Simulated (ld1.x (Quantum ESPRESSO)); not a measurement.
# At, TM: a sweep of the radius of the local potential, part 2 of 3

Aim: generate and test one potential in full, then change the radius of the local potential and see what happens to hardness, ghosts and transferability.

ld1.x (Quantum ESPRESSO) 7.5; first potential PBE, fully relativistic. The steps go on from the part before.

### Step 3. Testing the new file in other configurations

The input, At.test.in:

```
 &input
   title='At', zed=85., rel=2, dft='PBE', iswitch=2,
   config='[Xe] 4f14 5d10 6s2 6p4', rel_dist='average'
 /
 &test
   file_pseudo='At.UPF', nconf=8,
   configts(1)='5p6 5d10 6s2 6p4',
   configts(2)='5p6 5d10 6s2 6p5',
   configts(3)='5p6 5d10 6s2 6p3',
   configts(4)='5p6 5d10 6s2 6p2',
   configts(5)='5p6 5d10 6s1 6p5',
   configts(6)='5p5 5d10 6s2 6p5',
   configts(7)='5p6 5d10 6s1 6p6',
   configts(8)='5p6 5d10 6s2 6p5.3'
 /
```

Launch:

```
ld1.x < At.test.in > At.test.out
```

At.test.out, the pseudopotential blocks:

```text
     ---------------------- Testing the pseudopotential ----------------------

     At
     dirac relativistic calculation

     atomic number is 85.00   valence charge is 23.00
     dft =PBE   lsd =0 sic =0 latt =0  beta=0.20 tr2=1.0E-14
     mesh =1285 r(mesh) = 100.21809 xmin = -7.00 dx = 0.01250

     n l  j  nl             e AE (Ry)       e PS (Ry)    De AE-PS (Ry)
     2 1 0.5 5P   1( 2.00)      -10.84273      -10.84277        0.00004
     2 1 1.5 5P   1( 4.00)       -8.65150       -8.65169        0.00020
     3 2 1.5 5D   1( 4.00)       -3.72538       -3.72539        0.00000
     3 2 2.5 5D   1( 6.00)       -3.43718       -3.43719        0.00001
     1 0 0.5 6S   1( 2.00)       -2.03790       -2.03791        0.00001
     3 1 0.5 6P   1( 1.33)       -1.24349       -1.22730       -0.01619  !
     3 1 1.5 6P   1( 2.67)       -0.99662       -1.01297        0.01634  !

     eps = 7.6E-15  iter = 17

     Etot =  -45854.505951 Ry,  -22927.252975 Ha, -623882.336273 eV
     Etotps =  -427.271377 Ry,    -213.635689 Ha,   -5813.323242 eV

     Ekin =     144.613681 Ry,      72.306841 Ha,    1967.569368 eV
     Encl =    -821.257831 Ry,    -410.628915 Ha,  -11173.782017 eV
     Ehrt =     329.244343 Ry,     164.622171 Ha,    4479.597490 eV
     Ecxc =     -42.957027 Ry,     -21.478514 Ha,    -584.460132 eV
     (Ecc =      -5.504037 Ry,      -2.752019 Ha,     -74.886242 eV)
     Epseu=     -36.914543 Ry,     -18.457272 Ha,    -502.247950 eV

     ---------------------- End of pseudopotential test ----------------------

     ---------------------- Testing the pseudopotential ----------------------

     At
     dirac relativistic calculation

     atomic number is 85.00   valence charge is 23.00
     dft =PBE   lsd =0 sic =0 latt =0  beta=0.20 tr2=1.0E-14
     mesh =1285 r(mesh) = 100.21809 xmin = -7.00 dx = 0.01250

     n l  j  nl             e AE (Ry)       e PS (Ry)    De AE-PS (Ry)
     2 1 0.5 5P   1( 2.00)      -10.17928      -10.16748       -0.01179  !
     2 1 1.5 5P   1( 4.00)       -7.98850       -7.97762       -0.01087  !
     3 2 1.5 5D   1( 4.00)       -3.06488       -3.05471       -0.01018  !
     3 2 2.5 5D   1( 6.00)       -2.77739       -2.76736       -0.01002  !
     1 0 0.5 6S   1( 2.00)       -1.41387       -1.40326       -0.01061  !
     3 1 0.5 6P   1( 1.67)       -0.65065       -0.62355       -0.02710  !
     3 1 1.5 6P   1( 3.33)       -0.43293       -0.43320        0.00027

     eps = 4.5E-15  iter = 21

     Etot =  -45855.292229 Ry,  -22927.646115 Ha, -623893.034136 eV
     Etotps =  -428.055687 Ry,    -214.027844 Ha,   -5823.994320 eV
     dEtot_ae =      -0.786278 Ry
     dEtot_ps =      -0.784310 Ry,   Delta E=      -0.001969 Ry

     Ekin =     145.223919 Ry,      72.611959 Ha,    1975.872074 eV
     Encl =    -836.679993 Ry,    -418.339997 Ha,  -11383.611232 eV
     Ehrt =     344.026642 Ry,     172.013321 Ha,    4680.720915 eV
     Ecxc =     -43.612121 Ry,     -21.806061 Ha,    -593.373138 eV
     (Ecc =      -5.504037 Ry,      -2.752019 Ha,     -74.886242 eV)
     Epseu=     -37.014133 Ry,     -18.507067 Ha,    -503.602939 eV

     ---------------------- End of pseudopotential test ----------------------

     ---------------------- Testing the pseudopotential ----------------------

     At
     dirac relativistic calculation

     atomic number is 85.00   valence charge is 23.00
     dft =PBE   lsd =0 sic =0 latt =0  beta=0.20 tr2=1.0E-14
     mesh =1285 r(mesh) = 100.21809 xmin = -7.00 dx = 0.01250

     n l  j  nl             e AE (Ry)       e PS (Ry)    De AE-PS (Ry)
     2 1 0.5 5P   1( 2.00)      -11.59177      -11.60560        0.01383  !
     2 1 1.5 5P   1( 4.00)       -9.39952       -9.41236        0.01284  !
     3 2 1.5 5D   1( 4.00)       -4.46878       -4.48020        0.01142  !
     3 2 2.5 5D   1( 6.00)       -4.17936       -4.19061        0.01125  !
     1 0 0.5 6S   1( 2.00)       -2.72775       -2.74044        0.01269  !
     3 1 0.5 6P   1( 1.00)       -1.89823       -1.89570       -0.00254
     3 1 1.5 6P   1( 2.00)       -1.62058       -1.65679        0.03622  !

     eps = 7.6E-15  iter = 19

     Etot =  -45853.114288 Ry,  -22926.557144 Ha, -623863.401732 eV
     Etotps =  -425.865590 Ry,    -212.932795 Ha,   -5794.196526 eV
     dEtot_ae =       1.391663 Ry
     dEtot_ps =       1.405788 Ry,   Delta E=      -0.014125 Ry

     Ekin =     143.661611 Ry,      71.830805 Ha,    1954.615787 eV
     Encl =    -803.841076 Ry,    -401.920538 Ha,  -10936.814994 eV
     Ehrt =     313.313850 Ry,     156.656925 Ha,    4262.852091 eV
     Ecxc =     -42.198133 Ry,     -21.099066 Ha,    -574.134847 eV
     (Ecc =      -5.504037 Ry,      -2.752019 Ha,     -74.886242 eV)
     Epseu=     -36.801842 Ry,     -18.400921 Ha,    -500.714563 eV

     ---------------------- End of pseudopotential test ----------------------

     ---------------------- Testing the pseudopotential ----------------------

     At
     dirac relativistic calculation

     atomic number is 85.00   valence charge is 23.00
     dft =PBE   lsd =0 sic =0 latt =0  beta=0.20 tr2=1.0E-14
     mesh =1285 r(mesh) = 100.21809 xmin = -7.00 dx = 0.01250

     n l  j  nl             e AE (Ry)       e PS (Ry)    De AE-PS (Ry)
     2 1 0.5 5P   1( 2.00)      -12.41005      -12.43921        0.02915  !
     2 1 1.5 5P   1( 4.00)      -10.21610      -10.24276        0.02666  !
     3 2 1.5 5D   1( 4.00)       -5.27830       -5.30212        0.02382  !
     3 2 2.5 5D   1( 6.00)       -4.98712       -5.01056        0.02345  !
     1 0 0.5 6S   1( 2.00)       -3.46742       -3.49495        0.02754  !
     3 1 0.5 6P   1( 0.67)       -2.60053       -2.61457        0.01404  !
     3 1 1.5 6P   1( 1.33)       -2.29075       -2.35080        0.06005  !

     eps = 7.2E-15  iter = 16

     Etot =  -45851.064193 Ry,  -22925.532097 Ha, -623835.508774 eV
     Etotps =  -423.781799 Ry,    -211.890900 Ha,   -5765.845109 eV
     dEtot_ae =       3.441758 Ry
     dEtot_ps =       3.489578 Ry,   Delta E=      -0.047821 Ry

     Ekin =     142.367861 Ry,      71.183931 Ha,    1937.013429 eV
     Encl =    -784.808337 Ry,    -392.404169 Ha,  -10677.861400 eV
     Ehrt =     296.708278 Ry,     148.354139 Ha,    4036.921784 eV
     Ecxc =     -41.365734 Ry,     -20.682867 Ha,    -562.809489 eV
     (Ecc =      -5.504037 Ry,      -2.752019 Ha,     -74.886242 eV)
     Epseu=     -36.683867 Ry,     -18.341933 Ha,    -499.109432 eV

     ---------------------- End of pseudopotential test ----------------------

     ---------------------- Testing the pseudopotential ----------------------

     At
     dirac relativistic calculation

     atomic number is 85.00   valence charge is 23.00
     dft =PBE   lsd =0 sic =0 latt =0  beta=0.20 tr2=1.0E-14
     mesh =1285 r(mesh) = 100.21809 xmin = -7.00 dx = 0.01250

     n l  j  nl             e AE (Ry)       e PS (Ry)    De AE-PS (Ry)
     2 1 0.5 5P   1( 2.00)      -10.96663      -10.94496       -0.02167  !
     2 1 1.5 5P   1( 4.00)       -8.77380       -8.75671       -0.01709  !
     3 2 1.5 5D   1( 4.00)       -3.84034       -3.82865       -0.01168  !
     3 2 2.5 5D   1( 6.00)       -3.55052       -3.53980       -0.01072  !
     1 0 0.5 6S   1( 1.00)       -2.10954       -2.10743       -0.00211
     3 1 0.5 6P   1( 1.67)       -1.30208       -1.28087       -0.02121  !
     3 1 1.5 6P   1( 3.33)       -1.04567       -1.05815        0.01248  !

     eps = 3.7E-15  iter = 14

     Etot =  -45853.537170 Ry,  -22926.768585 Ha, -623869.155333 eV
     Etotps =  -426.307039 Ry,    -213.153520 Ha,   -5800.202754 eV
     dEtot_ae =       0.968781 Ry
     dEtot_ps =       0.964338 Ry,   Delta E=       0.004443 Ry

     Ekin =     146.655555 Ry,      73.327778 Ha,    1995.350476 eV
     Encl =    -818.775636 Ry,    -409.387818 Ha,  -11140.010041 eV
     Ehrt =     327.212156 Ry,     163.606078 Ha,    4451.948176 eV
     Ecxc =     -42.825108 Ry,     -21.412554 Ha,    -582.665280 eV
     (Ecc =      -5.504037 Ry,      -2.752019 Ha,     -74.886242 eV)
     Epseu=     -38.574006 Ry,     -19.287003 Ha,    -524.826086 eV

     ---------------------- End of pseudopotential test ----------------------

     ---------------------- Testing the pseudopotential ----------------------

     At
     dirac relativistic calculation

     atomic number is 85.00   valence charge is 23.00
     dft =PBE   lsd =0 sic =0 latt =0  beta=0.20 tr2=1.0E-14
     mesh =1285 r(mesh) = 100.21809 xmin = -7.00 dx = 0.01250

     n l  j  nl             e AE (Ry)       e PS (Ry)    De AE-PS (Ry)
     2 1 0.5 5P   1( 1.67)      -11.40207      -11.40555        0.00349
     2 1 1.5 5P   1( 3.33)       -9.16824       -9.16991        0.00166
     3 2 1.5 5D   1( 4.00)       -4.16121       -4.16032       -0.00089
     3 2 2.5 5D   1( 6.00)       -3.85717       -3.85623       -0.00094
     1 0 0.5 6S   1( 2.00)       -2.20843       -2.18773       -0.02070  !
     3 1 0.5 6P   1( 1.67)       -1.36491       -1.33930       -0.02561  !
     3 1 1.5 6P   1( 3.33)       -1.08679       -1.10267        0.01588  !

     eps = 9.8E-16  iter = 17

     Etot =  -45845.987236 Ry,  -22922.993618 Ha, -623766.433258 eV
     Etotps =  -418.754691 Ry,    -209.377346 Ha,   -5697.447821 eV
     dEtot_ae =       8.518714 Ry
     dEtot_ps =       8.516686 Ry,   Delta E=       0.002028 Ry

     Ekin =     145.167768 Ry,      72.583884 Ha,    1975.108100 eV
     Encl =    -808.135086 Ry,    -404.067543 Ha,  -10995.237981 eV
     Ehrt =     321.068679 Ry,     160.534340 Ha,    4368.361919 eV
     Ecxc =     -42.101563 Ry,     -21.050782 Ha,    -572.820951 eV
     (Ecc =      -5.504037 Ry,      -2.752019 Ha,     -74.886242 eV)
     Epseu=     -34.754489 Ry,     -17.377244 Ha,    -472.858909 eV

     ---------------------- End of pseudopotential test ----------------------

     ---------------------- Testing the pseudopotential ----------------------

     At
     dirac relativistic calculation

     atomic number is 85.00   valence charge is 23.00
     dft =PBE   lsd =0 sic =0 latt =0  beta=0.20 tr2=1.0E-14
     mesh =1285 r(mesh) = 100.21809 xmin = -7.00 dx = 0.01250

     n l  j  nl             e AE (Ry)       e PS (Ry)    De AE-PS (Ry)
     2 1 0.5 5P   1( 2.00)      -10.29926      -10.26776       -0.03150  !
     2 1 1.5 5P   1( 4.00)       -8.10697       -8.08057       -0.02640  !
     3 2 1.5 5D   1( 4.00)       -3.17622       -3.15582       -0.02040  !
     3 2 2.5 5D   1( 6.00)       -2.88714       -2.86779       -0.01934  !
     1 0 0.5 6S   1( 1.00)       -1.48160       -1.46987       -0.01173  !
     3 1 0.5 6P   1( 2.00)       -0.70362       -0.67266       -0.03096  !
     3 1 1.5 6P   1( 4.00)       -0.47500       -0.47278       -0.00222

     eps = 6.9E-15  iter = 17

     Etot =  -45854.372736 Ry,  -22927.186368 Ha, -623880.523800 eV
     Etotps =  -427.137051 Ry,    -213.568526 Ha,   -5811.495642 eV
     dEtot_ae =       0.133214 Ry
     dEtot_ps =       0.134326 Ry,   Delta E=      -0.001112 Ry

     Ekin =     147.206367 Ry,      73.603184 Ha,    2002.844661 eV
     Encl =    -834.247766 Ry,    -417.123883 Ha,  -11350.519091 eV
     Ehrt =     342.017790 Ry,     171.008895 Ha,    4653.389096 eV
     Ecxc =     -43.487777 Ry,     -21.743888 Ha,    -591.681345 eV
     (Ecc =      -5.504037 Ry,      -2.752019 Ha,     -74.886242 eV)
     Epseu=     -38.625666 Ry,     -19.312833 Ha,    -525.528964 eV

     ---------------------- End of pseudopotential test ----------------------

     ---------------------- Testing the pseudopotential ----------------------

     At
     dirac relativistic calculation

     atomic number is 85.00   valence charge is 23.00
     dft =PBE   lsd =0 sic =0 latt =0  beta=0.20 tr2=1.0E-14
     mesh =1285 r(mesh) = 100.21809 xmin = -7.00 dx = 0.01250

     n l  j  nl             e AE (Ry)       e PS (Ry)    De AE-PS (Ry)
     2 1 0.5 5P   1( 2.00)      -10.00124       -9.98647       -0.01477  !
     2 1 1.5 5P   1( 4.00)       -7.81051       -7.79681       -0.01370  !
     3 2 1.5 5D   1( 4.00)       -2.88729       -2.87447       -0.01282  !
     3 2 2.5 5D   1( 6.00)       -2.59991       -2.58728       -0.01264  !
     1 0 0.5 6S   1( 2.00)       -1.24372       -1.23043       -0.01329  !
     3 1 0.5 6P   1( 1.77)       -0.48862       -0.45886       -0.02976  !
     3 1 1.5 6P   1( 3.53)       -0.27921       -0.27549       -0.00372

     eps = 1.9E-15  iter = 16

     Etot =  -45855.420190 Ry,  -22927.710095 Ha, -623894.775135 eV
     Etotps =  -428.180454 Ry,    -214.090227 Ha,   -5825.691865 eV
     dEtot_ae =      -0.914239 Ry
     dEtot_ps =      -0.909077 Ry,   Delta E=      -0.005162 Ry

     Ekin =     145.339521 Ry,      72.669760 Ha,    1977.444916 eV
     Encl =    -840.815773 Ry,    -420.407887 Ha,  -11439.881386 eV
     Ehrt =     348.116717 Ry,     174.058358 Ha,    4736.369219 eV
     Ecxc =     -43.781200 Ry,     -21.890600 Ha,    -595.673568 eV
     (Ecc =      -5.504037 Ry,      -2.752019 Ha,     -74.886242 eV)
     Epseu=     -37.039719 Ry,     -18.519859 Ha,    -503.951046 eV

     ---------------------- End of pseudopotential test ----------------------
```

Excitation and ionisation energies from 5p6 5d10 6s2 6p4, with the error of the potential.

```csv
valence configuration,charge,ΔE all-electron (eV),error AE − PS (meV)
5p6 5d10 6s2 6p5,0,-10.698,-27
5p6 5d10 6s2 6p3,+2,18.935,-192
5p6 5d10 6s2 6p2,+3,46.828,-651
5p6 5d10 6s1 6p5,+1,13.181,+60
5p5 5d10 6s2 6p5,+1,115.903,+28
5p6 5d10 6s1 6p6,0,1.812,-15
5p6 5d10 6s2 6p5.3,-0.3,-12.439,-70
```

### Step 4. Scattering by logarithmic derivatives

Taken from the files of the generation run. The phase is arctan(r·u′/u) with u = r·R, unwrapped, with energies in Ry. A pole is an energy at which the radial function vanishes at the test radius. The pseudo phase is shifted by a multiple of π to meet the all-electron one at the reference energy. Levels narrower than the energy grid can be missing from the poles. The last column is the largest difference on the grid between −1 and +1 Ry.

| channel | radius (bohr) | reference (Ry) | poles AE | poles PS | window around the reference with phases within 0.05 rad (Ry) | largest difference near zero (rad) |
| --- | --- | --- | --- | --- | --- | --- |
| s | 1.89 | -2.04 | 2.44 | -4.60, 2.35 | above -4.0 | 0.002 |
| p1/2 | 1.89 | -10.84 | -10.77, 4.49 | -10.77, 4.56 | below -1.3 | 0.059 |
| p3/2 | 1.89 | -8.65 | -8.48 | -8.48 | below -0.9 | 0.116 |
| d3/2 | 1.89 | -3.73 | -3.17 | -3.17 | below 2.9 | 0.006 |
| d5/2 | 1.89 | -3.44 | -2.79 | -2.79 | the whole range | 0.002 |

Phases (rad) along the scan:

| E (Ry) | p3/2 AE | p3/2 PS | p1/2 AE | p1/2 PS |
| --- | --- | --- | --- | --- |
| -11.00 | 1.368 | 1.368 | 1.085 | 1.085 |
| -10.52 | 1.355 | 1.355 | -1.688 | -1.688 |
| -10.04 | 1.335 | 1.334 | -1.732 | -1.732 |
| -9.56 | 1.295 | 1.295 | -1.749 | -1.749 |
| -9.08 | 1.141 | 1.140 | -1.762 | -1.761 |
| -8.60 | -1.460 | -1.460 | -1.772 | -1.772 |
| -8.12 | -1.683 | -1.683 | -1.783 | -1.783 |
| -7.64 | -1.731 | -1.731 | -1.795 | -1.794 |
| -7.16 | -1.757 | -1.757 | -1.807 | -1.807 |
| -6.68 | -1.776 | -1.776 | -1.821 | -1.820 |
| -6.20 | -1.794 | -1.794 | -1.837 | -1.836 |
| -5.72 | -1.812 | -1.812 | -1.855 | -1.854 |
| -5.24 | -1.830 | -1.831 | -1.877 | -1.876 |
| -4.76 | -1.852 | -1.852 | -1.904 | -1.903 |
| -4.28 | -1.876 | -1.877 | -1.938 | -1.936 |
| -3.80 | -1.906 | -1.907 | -1.982 | -1.978 |
| -3.32 | -1.942 | -1.945 | -2.041 | -2.036 |
| -2.84 | -1.989 | -1.994 | -2.125 | -2.117 |
| -2.36 | -2.052 | -2.059 | -2.251 | -2.238 |
| -1.88 | -2.141 | -2.153 | -2.457 | -2.433 |
| -1.40 | -2.273 | -2.297 | -2.804 | -2.761 |
| -0.92 | -2.485 | -2.530 | -3.313 | -3.254 |
| -0.44 | -2.828 | -2.914 | -3.799 | -3.751 |
| 0.04 | -3.310 | -3.425 | -4.114 | -4.083 |
| 0.52 | -3.767 | -3.866 | -4.302 | -4.282 |
| 1.00 | -4.074 | -4.146 | -4.419 | -4.406 |
| 1.48 | -4.262 | -4.315 | -4.499 | -4.489 |
| 1.96 | -4.382 | -4.424 | -4.556 | -4.548 |
| 2.44 | -4.464 | -4.498 | -4.599 | -4.593 |
| 2.92 | -4.523 | -4.553 | -4.633 | -4.628 |
| 3.40 | -4.568 | -4.596 | -4.662 | -4.657 |
| 3.88 | -4.603 | -4.630 | -4.686 | -4.682 |
| 4.36 | -4.632 | -4.658 | -4.707 | -4.704 |
| 4.84 | -4.656 | -4.682 | -4.726 | -4.724 |

### Step 5. Cutoff and ghost test in a Bessel basis

A separate test, outside the generator: the pseudo-atom's Hamiltonian at the reference potential is diagonalised in spherical Bessel functions j_l(qr) that vanish at 20 bohr, with q² up to the cutoff.

All-electron valence levels (Ry): 6s -2.0379, 5p1/2 -10.8427, 6p1/2 -1.2435, 5p3/2 -8.6515, 6p3/2 -0.9966, 5d3/2 -3.7254, 5d5/2 -3.4372. The lowest levels of each channel (Ry) by cutoff; the last column sums, over occupied levels, occupation times the distance from the level at 400 Ry. A positive value at high cutoff is not a bound level.

| cutoff (Ry) | s #1 | s #2 | p1/2 #1 | p1/2 #2 | p3/2 #1 | p3/2 #2 | d3/2 #1 | d5/2 #1 | f #1 | Σ f·Δε (mRy) |
| --- | --- | --- | --- | --- | --- | --- | --- | --- | --- | --- |
| 8 | -1.9850 | -0.5291 | -5.5381 | -0.5759 | -5.1557 | -0.5565 | -1.0403 | -1.0324 | -0.0599 | 51952.6 |
| 25 | -4.2416 | -2.0263 | -10.3952 | -1.1430 | -8.3633 | -0.9759 | -3.0266 | -2.8794 | -0.0607 | 8423.9 |
| 50 | -4.6210 | -2.0369 | -10.6463 | -1.2156 | -8.4713 | -1.0043 | -3.7128 | -3.4298 | -0.0608 | 1249.3 |
| 100 | -4.6290 | -2.0379 | -10.8332 | -1.2268 | -8.6408 | -1.0125 | -3.7252 | -3.4371 | -0.0608 | 65.3 |
| 180 | -4.6291 | -2.0379 | -10.8413 | -1.2272 | -8.6509 | -1.0129 | -3.7253 | -3.4371 | -0.0608 | 6.1 |
| 300 | -4.6291 | -2.0379 | -10.8427 | -1.2273 | -8.6516 | -1.0130 | -3.7253 | -3.4371 | -0.0608 | 0.2 |
| 400 | -4.6291 | -2.0379 | -10.8427 | -1.2273 | -8.6516 | -1.0130 | -3.7253 | -3.4371 | -0.0608 | 0.0 |

The sum stays within 10 mRy from 180 Ry and within 1 mRy from 300 Ry. The sum leaves out empty levels, which can need more. Ghost test: ghost state, bound below the all-electron valence or empty levels of the same l: s at -63.0 eV.

(Continued in part 3 of 3.)

Time and hardware: 7 timed runs behind this (2 unconverged or failed) lasted 0.86 to 2 s of wall time each (median 1.9 s), on one thread (processor not recorded).
